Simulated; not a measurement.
# C2H7BO: the cost of one run

Program: an electronic-structure code, Gaussian basis. Level of theory: PBE0-D4/def2-TZVP structures, single points in def2-TZVPP, no counterpoise correction. These are calculated values, not measurements.

Levels: SPW92, PBE-D4, BLYP-D4, r2SCAN-D4, B97M-V, PBE0-D4, B3LYP-D4, r2SCAN0-D4, BHLYP-D4, CAM-B3LYP-D4, wB97X-V, wB97M-V, B2PLYP, PBE-QIDH, RPA on PBE, Hartree-Fock, MP2, CCSD, CCSD(T).

Correlated methods freeze the cores. B3LYP uses VWN-RPA correlation. B2PLYP carries no dispersion term here.

94 further runs of the same task are left out: 94 set aside as unsound or not needed.

### Step 1. Where the work starts

The complex: 13 atoms, charge 0, spin multiplicity 1.

Atoms are counted from 1 here; the program's logs count them from 0.

Bond lengths: B1–C3 1.575 Å, B1–C4 1.569 Å, B1–O6 1.365 Å, H2–H5 0.748 Å, C3–H7 1.094 Å, C3–H8 1.097 Å, C3–H9 1.094 Å, C4–H10 1.097 Å, C4–H11 1.094 Å, C4–H12 1.091 Å, O6–H13 0.961 Å. Angles: C3–B1–C4 122.1°, C3–B1–O6 121.0°, C4–B1–O6 116.9°, B1–C3–H7 111.5°, B1–C3–H8 109.2°, B1–C3–H9 114.6°, H7–C3–H8 105.7°, H7–C3–H9 108.1°, H8–C3–H9 107.3°, B1–C4–H10 109.2°, B1–C4–H11 111.9°, B1–C4–H12 113.0°, H10–C4–H11 105.7°, H10–C4–H12 107.6°, H11–C4–H12 109.0°, B1–O6–H13 113.0°.

Geometry (Å):

```csv
atom,x (Å),y (Å),z (Å)
B1,0.3220,0.0952,0.1250
H2,-2.5079,-0.8443,-2.9743
C3,1.6820,0.4373,0.8425
C4,-1.0034,-0.1566,0.9253
H5,-1.8910,-0.6515,-2.5982
O6,0.2481,0.0032,-1.2347
H7,1.5431,1.1837,1.6301
H8,2.0577,-0.4604,1.3482
H9,2.4731,0.7905,0.1742
H10,-1.3782,0.7993,1.3114
H11,-0.8367,-0.7862,1.8043
H12,-1.7931,-0.5991,0.3156
H13,1.0844,0.1891,-1.6693
```

Its parts: C₂H₇BO holds atoms 1, 3, 4, 6, 7, 8, 9, 10, 11, 12, 13; H₂ holds atoms 2, 5. Each part counts its atoms afresh in its own runs.

### Step 2. Relaxing C₂H₇BO alone

The input, relax-a/in.yaml:

```yaml
crystal:
  periodic: [false, false, false]
  atoms:
    - {symbol: B, position_ang: [0.321953, 0.095199, 0.124962]}
    - {symbol: C, position_ang: [1.681978, 0.437260, 0.842490]}
    - {symbol: C, position_ang: [-1.003434, -0.156638, 0.925331]}
    - {symbol: O, position_ang: [0.248088, 0.003199, -1.234687]}
    - {symbol: H, position_ang: [1.543142, 1.183659, 1.630110]}
    - {symbol: H, position_ang: [2.057726, -0.460381, 1.348160]}
    - {symbol: H, position_ang: [2.473114, 0.790468, 0.174208]}
    - {symbol: H, position_ang: [-1.378214, 0.799318, 1.311420]}
    - {symbol: H, position_ang: [-0.836681, -0.786230, 1.804292]}
    - {symbol: H, position_ang: [-1.793111, -0.599078, 0.315629]}
    - {symbol: H, position_ang: [1.084381, 0.189053, -1.669254]}
basis:
  gaussian: {orbitals: def2-TZVP}
hamiltonian: {xc: pbe0, dispersion: d4}
relax: {f_tol: 0.005, max_steps: 200}
```

Run with:

```sh
> dft run in.yaml --threads 4 --pin off --events-out ev --progress --plain --max-ram 9574MiB
```

**Question.** How long does this run take on 4 threads of Arm Neoverse V1, shared host?

About 8.5 s.
